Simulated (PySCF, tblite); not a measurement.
**C2H11BrO2Si3: geometry, infrared bands and NMR shifts**

Wanted: the infrared bands and NMR shifts of C2H11BrO2Si3 (`OC[C@H](Br)[SiH2][SiH2]O[SiH3]`), by calculation.

Computed with tblite 0.8.0 and PySCF 2.14.0, with density-fitted response routines of our own, on a single molecule in the gas phase. Atoms count from 0, in the outputs and in this text.

### 1 The starting structure

19 atoms, charge 0, multiplicity 1; geometry from: force field or distance geometry start.

Bonds of the start (Å): O0–C1 1.44, C1–C2 1.52, C2–Br3 1.99, C2–Si4 1.85, Si4–Si5 2.31, Si5–O6 1.66, O6–Si7 1.66, O0–H8 0.98, C1–H9 1.10, C1–H10 1.09, C2–H11 1.09, Si4–H12 1.49, Si4–H13 1.50, Si5–H14 1.48, Si5–H15 1.50, Si7–H16 1.48, Si7–H17 1.47, Si7–H18 1.48.

### 2 Geometry optimisation with GFN2-xTB

The job: settings as JSON, then the geometry in Å.

```
{"job": {"kind": "relax", "xc": "GFN2-xTB", "basis": "xTB"}, "charge": 0, "multiplicity": 1}
O     -2.512300    -0.304700     1.419400
C     -2.866100    -0.250200     0.028200
C     -1.873600     0.653500    -0.694900
Br    -2.676200     1.097700    -2.464600
Si    -0.184100    -0.018300    -1.011400
Si     0.937100    -0.268400     0.991800
O      2.531200    -0.674000     0.741700
Si     3.909600    -0.035200     0.080400
H     -3.193100    -0.846900     1.866100
H     -2.864100    -1.277700    -0.354200
H     -3.887400     0.130700    -0.028300
H     -1.813700     1.618400    -0.182200
H      0.595500     0.921700    -1.866000
H     -0.250600    -1.324600    -1.737100
H      0.312300    -1.332700     1.810100
H      0.896100     1.008600     1.768600
H      5.031900    -0.981000     0.265100
H      4.219000     1.248800     0.726300
H      3.678600     0.185300    -1.366400
```

The run is started by

```sh
$ OMP_NUM_THREADS=1 python probes_run.py task.json out
```

One launch serves the whole session: the jobs run in the order shown.

The log of the run:

```text
step      E/eV     max force
  0    -745.03844    2.390
  1    -745.15710    0.959
  2    -745.21059    0.388
  3    -745.23985    0.520
  4    -745.26579    0.537
  5    -745.29226    0.555
  6    -745.31926    0.390
  7    -745.34258    0.636
  8    -745.36349    0.625
  9    -745.37848    0.327
 10    -745.38590    0.207
 11    -745.39145    0.168
 12    -745.39703    0.208
 13    -745.40214    0.209
 14    -745.40651    0.197
 15    -745.41016    0.154
 16    -745.41371    0.179
 17    -745.41735    0.159
 18    -745.42077    0.155
 19    -745.42402    0.183
 20    -745.42739    0.206
 21    -745.43101    0.170
 22    -745.43496    0.163
 23    -745.43916    0.163
 24    -745.44317    0.159
 25    -745.44664    0.152
 26    -745.44960    0.120
 27    -745.45222    0.110
 28    -745.45455    0.137
 29    -745.45647    0.128
 30    -745.45796    0.110
 31    -745.45950    0.129
 32    -745.46168    0.160
 33    -745.46443    0.225
 34    -745.46710    0.190
 35    -745.46915    0.098
 36    -745.47076    0.096
 37    -745.47243    0.150
 38    -745.47432    0.185
 39    -745.47605    0.137
 40    -745.47744    0.067
 41    -745.47865    0.102
 42    -745.47980    0.109
 43    -745.48085    0.092
 44    -745.48174    0.063
 45    -745.48248    0.058
 46    -745.48312    0.087
 47    -745.48378    0.090
 48    -745.48446    0.070
 49    -745.48499    0.067
 50    -745.48526    0.038
 51    -745.48546    0.036
 52    -745.48565    0.037
 53    -745.48592    0.056
 54    -745.48625    0.055
 55    -745.48660    0.056
 56    -745.48692    0.055
 57    -745.48729    0.063
 58    -745.48777    0.083
 59    -745.48830    0.071
 60    -745.48874    0.057
 61    -745.48908    0.055
 62    -745.48941    0.048
 63    -745.48978    0.048
 64    -745.49013    0.046
 65    -745.49042    0.035
 66    -745.49066    0.032
 67    -745.49087    0.033
 68    -745.49107    0.037
 69    -745.49128    0.047
 70    -745.49154    0.045
 71    -745.49183    0.053
 72    -745.49207    0.042
 73    -745.49221    0.023
 74    -745.49231    0.027
 75    -745.49242    0.030
 76    -745.49255    0.040
 77    -745.49270    0.034
 78    -745.49283    0.030
 79    -745.49295    0.036
 80    -745.49308    0.034
 81    -745.49323    0.028
 82    -745.49336    0.022
 83    -745.49348    0.027
 84    -745.49359    0.033
 85    -745.49369    0.024
 86    -745.49379    0.025
 87    -745.49392    0.030
 88    -745.49411    0.052
 89    -745.49436    0.061
 90    -745.49460    0.045
 91    -745.49475    0.031
 92    -745.49487    0.037
 93    -745.49501    0.039
 94    -745.49525    0.045
 95    -745.49551    0.038
 96    -745.49569    0.027
 97    -745.49578    0.027
 98    -745.49584    0.030
 99    -745.49596    0.031
100    -745.49616    0.044
101    -745.49645    0.050
102    -745.49671    0.031
103    -745.49686    0.022
104    -745.49694    0.020
105    -745.49702    0.024
106    -745.49717    0.030
107    -745.49740    0.034
108    -745.49767    0.043
109    -745.49790    0.037
110    -745.49807    0.038
111    -745.49821    0.040
112    -745.49835    0.037
113    -745.49862    0.041
114    -745.49887    0.049
115    -745.49917    0.055
116    -745.49949    0.052
117    -745.49980    0.045
118    -745.50008    0.048
119    -745.50041    0.051
120    -745.50079    0.059
121    -745.50112    0.047
122    -745.50133    0.021
123    -745.50143    0.018
124    -745.50150    0.015
125    -745.50155    0.016
126    -745.50160    0.012
127    -745.50163    0.013
128    -745.50167    0.014
129    -745.50172    0.014
130    -745.50176    0.018
131    -745.50181    0.021
132    -745.50187    0.022
133    -745.50192    0.022
134    -745.50197    0.019
135    -745.50201    0.017
136    -745.50205    0.015
137    -745.50209    0.017
138    -745.50213    0.019
139    -745.50217    0.018
140    -745.50220    0.020
141    -745.50224    0.019
142    -745.50230    0.021
143    -745.50238    0.023
144    -745.50245    0.017
145    -745.50249    0.013
146    -745.50251    0.014
147    -745.50254    0.019
148    -745.50258    0.020
149    -745.50262    0.014
150    -745.50265    0.011
151    -745.50267    0.009
```

Relaxation path: (not every step is listed)

```csv
step,energy from step 0 (eV),largest force (eV/Å)
0,0.0000,2.3904
1,-0.1187,0.9587
2,-0.1721,0.3878
3,-0.2014,0.5201
4,-0.2274,0.5365
5,-0.2538,0.5550
6,-0.2808,0.3900
7,-0.3041,0.6357
8,-0.3250,0.6245
21,-0.3926,0.1700
34,-0.4287,0.1900
47,-0.4453,0.0904
60,-0.4503,0.0573
73,-0.4538,0.0227
86,-0.4553,0.0255
99,-0.4575,0.0311
112,-0.4599,0.0371
125,-0.4631,0.0156
138,-0.4637,0.0189
146,-0.4641,0.0141
147,-0.4641,0.0193
148,-0.4641,0.0198
149,-0.4642,0.0139
150,-0.4642,0.0108
151,-0.4642,0.0094
```

Distances of close pairs at the start and the end, largest changes first:

```csv
bond,before (Å),after (Å),change (Å)
C2–Si4,1.846,1.924,+0.078
C2–Br3,1.993,1.948,-0.045
O6–Si7,1.657,1.614,-0.043
Si5–O6,1.664,1.630,-0.034
Si5–H15,1.495,1.465,-0.030
O0–C1,1.437,1.413,-0.023
Si7–H16,1.479,1.460,-0.019
Si4–H13,1.496,1.477,-0.018
```

The next job starts from the end point, and lists it.

### 3 Harmonic vibrations with GFN2-xTB

The job: settings as JSON, then the geometry in Å.

```
{"job": {"kind": "ir", "xc": "GFN2-xTB", "basis": "xTB"}, "charge": 0, "multiplicity": 1}
O     -1.977251    -0.142431     1.329447
C     -2.723307    -0.204841     0.130567
C     -2.009717     0.683880    -0.865052
Br    -2.985979     0.623499    -2.550054
Si    -0.187790     0.125810    -1.130015
Si     0.742214    -0.267876     0.937532
O      2.347627    -0.357188     0.672216
Si     3.871437    -0.081939     0.218700
H     -2.373437    -0.719802     1.988834
H     -2.762202    -1.235139    -0.250970
H     -3.755935     0.134524     0.302538
H     -2.074263     1.719607    -0.532437
H      0.354847     1.179201    -2.007261
H     -0.314279    -1.048126    -2.017951
H      0.454522    -1.588323     1.513361
H      0.577704     0.773712     1.954386
H      4.627752    -1.245102     0.672988
H      4.310995     1.153626     0.864438
H      3.867259     0.048065    -1.238730
```

The log of the run:

```text
mode    cm-1     km/mol
  1      11.9      0.44
  2      24.5      0.83
  3      27.1      0.15
  4      40.0      1.98
  5      83.2      2.83
  6     104.5      1.25
  7     127.3      1.83
  8     134.2     10.83
  9     170.2     11.23
 10     197.5      2.88
 11     264.8     11.44
 12     310.1     75.66
 13     341.5     81.69
 14     372.4     37.69
 15     456.2     13.28
 16     473.9      3.92
 17     556.3     10.13
 18     590.5      5.51
 19     600.6     53.34
 20     607.6     49.02
 21     632.3     80.40
 22     672.2     98.29
 23     692.5    666.23
 24     727.7    253.70
 25     765.3      3.08
 26     774.1    254.53
 27     783.3    311.19
 28     787.5    390.33
 29     813.1     57.06
 30     829.7    249.61
 31     977.8     14.02
 32    1035.5      0.73
 33    1086.1    165.95
 34    1102.2    636.73
 35    1147.2     11.34
 36    1191.7     15.50
 37    1214.8     35.50
 38    1280.8      0.27
 39    1364.9      7.01
 40    1501.4      2.26
 41    2145.1    114.00
 42    2168.3    206.36
 43    2182.0    326.17
 44    2211.3    176.75
 45    2245.6    413.68
 46    2262.6    367.45
 47    2283.7    178.93
 48    2866.8     49.68
 49    2902.4     53.49
 50    2970.5     17.45
 51    3564.2     22.51
```

Which atoms move in the most intense modes:

```csv
cm⁻¹,km/mol,atoms
692,666.2,"H13 50 %, H14 18 %, H12 12 %"
774,254.5,"H16 35 %, H18 18 %, H14 16 %"
783,311.2,"H18 40 %, H17 23 %, H14 13 %"
788,390.3,"H14 26 %, H15 25 %, H17 22 %"
1102,636.7,"O6 75 %, Si7 10 %"
2182,326.2,"H12 73 %, H14 16 %"
2246,413.7,"H18 80 %, H17 15 %"
2263,367.4,"H17 68 %, H16 17 %, H18 10 %"
```

### 4 NMR shieldings: PBE0/pcSseg-1

Settings changed since step 3:

```diff
@@ -1,2 +1,2 @@
-{"job": {"kind": "ir", "xc": "GFN2-xTB", "basis": "xTB"}, "charge": 0, "multiplicity": 1}
+{"job": {"kind": "nmr", "xc": "PBE0", "basis": "pcSseg-1"}, "charge": 0, "multiplicity": 1}
 O     -1.977251    -0.142431     1.329447
```

Method: GIAO PBE0/pcSseg-1 NMR shielding, non-relativistic, gas phase.

The log of the run:

```text
coarse grid: 74480 points
cycle   1  E = -3674.5484639193  dE = -4.783e-01  |g| = 1.157e+00  |ddm| = 3.999e+00
cycle   2  E = -3674.2796288352  dE =  2.688e-01  |g| = 1.555e+00  |ddm| = 2.131e+00
cycle   3  E = -3674.6992392028  dE = -4.196e-01  |g| = 2.681e-01  |ddm| = 1.689e+00
cycle   4  E = -3674.7107251903  dE = -1.149e-02  |g| = 7.319e-02  |ddm| = 2.391e-01
cycle   5  E = -3674.7113636994  dE = -6.385e-04  |g| = 3.086e-02  |ddm| = 7.463e-02
cycle   6  E = -3674.7115369589  dE = -1.733e-04  |g| = 3.589e-03  |ddm| = 2.668e-02
cycle   7  E = -3674.7115391150  dE = -2.156e-06  |g| = 1.313e-03  |ddm| = 5.042e-03
final grid: 152776 points
cycle   8  E = -3674.7116508337  dE =  4.135e-07  |g| = 1.884e-03  |ddm| = 3.823e-03
cycle   9  E = -3674.7116494694  dE =  1.364e-06  |g| = 2.965e-03  |ddm| = 4.608e-03
cycle  10  E = -3674.7116517682  dE = -2.299e-06  |g| = 1.815e-04  |ddm| = 2.803e-03
cycle  11  E = -3674.7116517745  dE = -6.386e-09  |g| = 2.046e-05  |ddm| = 1.919e-04
cycle  12  E = -3674.7116517746  dE = -5.002e-11  |g| = 8.536e-06  |ddm| = 2.348e-05
converged SCF energy = -3674.7116517746

GIAO shielding tensors (ppm)
atom      isotropic    diamagn.    paramagn.     s11        s22        s33       span
  0 O      291.167     393.285    -102.117    238.579    267.037    367.886    129.307
  1 C      115.964     240.895    -124.931     87.341    101.476    159.074     71.733
  2 C      146.696     249.545    -102.850    116.325    143.268    180.495     64.170
  3 Br    2274.702    3120.870    -846.168   1885.883   1929.964   3008.259   1122.376
  4 Si     410.881     880.987    -470.106    360.560    399.327    472.756    112.196
  5 Si     398.474     878.563    -480.089    358.501    376.158    460.763    102.262
  6 O      324.163     399.154     -74.991    229.551    367.933    375.006    145.455
  7 Si     395.438     879.950    -484.513    357.664    362.921    465.728    108.064
  8 H       30.780      31.266      -0.486     20.583     26.735     45.021     24.438
  9 H       28.122      29.155      -1.033     23.516     29.888     30.960      7.444
 10 H       27.356      27.187       0.168     21.372     29.220     31.475     10.103
 11 H       28.520      30.417      -1.897     22.728     28.445     34.387     11.659
 12 H       27.348      30.282      -2.934     23.102     26.794     32.147      9.045
 13 H       27.674      30.016      -2.342     23.441     28.028     31.552      8.110
 14 H       26.366      30.215      -3.849     21.519     27.651     29.929      8.410
 15 H       26.393      30.130      -3.737     21.682     27.755     29.743      8.062
 16 H       26.697      27.940      -1.243     23.053     24.890     32.147      9.094
 17 H       26.662      28.599      -1.936     23.234     24.946     31.807      8.572
 18 H       26.677      29.617      -2.939     22.807     26.055     31.170      8.362
```

Run time: 3.1 min. Hardware: 1 thread of Intel Xeon at 2.50GHz, shared host; peak memory 1.1 GiB.

The references, computed at this level on geometries of the same kind, shield at (ppm): ¹H TMS 31.72, ¹³C TMS 186.9, ²⁹Si TMS 349.2, ¹⁷O H2O 336.1, ⁷⁹Br HBr 2622. Their shielding less the atom's gives the shift. The references are single molecules in the gas phase, so shifts against H2O, NH3, PH3, H3PO4 or CFCl3 are not on the usual liquid scales and can be off by tens of ppm. Atoms listed in one row are averaged.

```csv
atoms,environment,σ (ppm),δ (ppm),δ scaled to CDCl3
C1,sp3 CH2 bonded to O,116.0,71.0,67.3
C2,sp3 CH bonded to Br and Si,146.7,40.2,22.5
H14,"hydrogen on a silicon bonded to O, Si",26.37,5.35,–
H15,"hydrogen on a silicon bonded to O, Si",26.39,5.32,–
"H16, H17, H18",hydrogen on a silicon bonded to O,26.68,5.04,–
H12,"hydrogen on a silicon bonded to C, Si",27.35,4.37,–
H10,hydrogen on an sp3 CH2 bonded to O,27.36,4.36,4.22
H13,"hydrogen on a silicon bonded to C, Si",27.67,4.04,–
H9,hydrogen on an sp3 CH2 bonded to O,28.12,3.60,3.49
H11,hydrogen on an sp3 CH bonded to Br and Si,28.52,3.20,3.12
H8,hydrogen on an alcohol oxygen,30.78,0.94,–
O0,alcohol oxygen,291.2,44.9,–
O6,oxygen bonded to 2 Si,324.2,11.9,–
Br3,bromine bonded to C,2275,347,–
Si7,"silicon bonded to O, 3 H",395.4,-46.3,–
Si5,"silicon bonded to O, Si, 2 H",398.5,-49.3,–
Si4,"silicon bonded to C, Si, 2 H",410.9,-61.7,–
```

The scaled column applies a straight-line fit of computed shieldings to shifts measured in CDCl3, with any fitted terms for Cl, Br or S neighbours (root-mean-square error 0.16 ppm for H, 1.9 ppm for C).

The run also stored atomic charges by several schemes (e):

```csv
atoms,Mulliken,IAO,Hirshfeld,ESP fit
O0,-0.47,-0.53,-0.17,-0.52
C1,0.12,-0.05,-0.01,0.15
C2,-0.51,-0.40,-0.10,-0.58
Br3,-0.13,-0.06,-0.03,-0.06
Si4,0.31,0.41,0.22,0.30
Si5,0.66,0.75,0.30,0.53
O6,-0.72,-0.90,-0.31,-0.46
Si7,0.74,0.89,0.39,0.59
```

Mayer bond orders: O0–C1 0.93, C1–C2 0.98, C2–Br3 1.01, C2–Si4 0.78, Si4–Si5 0.89, Si5–O6 0.88, O6–Si7 0.95.

### 5 Outcome

| quantity | value |
| --- | --- |
| strongest single infrared mode (GFN2-xTB) | 692 cm⁻¹, 666 km/mol |
| zero-point energy (GFN2-xTB) | 75.3 kcal/mol |
| ¹³C shifts against TMS (PBE0/pcSseg-1) | 71.0, 40.2 ppm |
| ¹H shifts against TMS (PBE0/pcSseg-1, means over atoms taken as alike) | 5.35, 5.32, 5.04, 4.37, 4.36, 4.04, 3.60, 3.20, 0.94 ppm |
| ¹⁷O shifts against H2O (PBE0/pcSseg-1) | 44.9, 11.9 ppm |
| ⁷⁹Br shifts against HBr (PBE0/pcSseg-1) | 347 ppm |
| ²⁹Si shifts against TMS (PBE0/pcSseg-1) | -46.3, -49.3, -61.7 ppm |

What this shows: Relaxing lowered the energy by 0.464 eV in 151 steps; the close pair that moved most is C2–Si4, from 1.846 to 1.924 Å. All 51 modes are real, so the xTB geometry is a minimum. The strongest single mode, at 692 cm⁻¹, is carried by H13, H14, H12. GFN2-xTB is a fitted tight-binding method: band positions and strengths are rough. Its intensities can rank the bands wrongly. C2 stands next to heavy halogen, whose spin-orbit shielding this run leaves out, so the computed shift lies too far downfield, most of all for carbon beside Br or I. At PBE0/pcSseg-1: Shielding is most anisotropic at Br3 (span 1122 ppm, paramagnetic term -846 ppm). Spin-orbit coupling is left out, which matters for shieldings and couplings at and beside the heavy atoms.
